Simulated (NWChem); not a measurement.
|  | SMILES | formula | geometry optimised at |
|---|---|---|---|
| A | [CH3][Cd][F] | CH3CdF | PBE0/def2-SVP |
| B | Br/C=C\Br | C2H2Br2 | PBE0/def2-SVP |
| C | Cl/C=C\Br | C2H2BrCl | PBE0/def2-SVP |
| D | F/C=C\Br | C2H2BrF | PBE0/def2-SVP |

Problem. Rank by static isotropic polarisability, lowest first, as NWChem gives it at PBE0/def2-SVPD; def2 core potentials past Kr.

Solution. A (42.5 bohr³), D (47.8 bohr³), C (60.8 bohr³), B (68.1 bohr³)
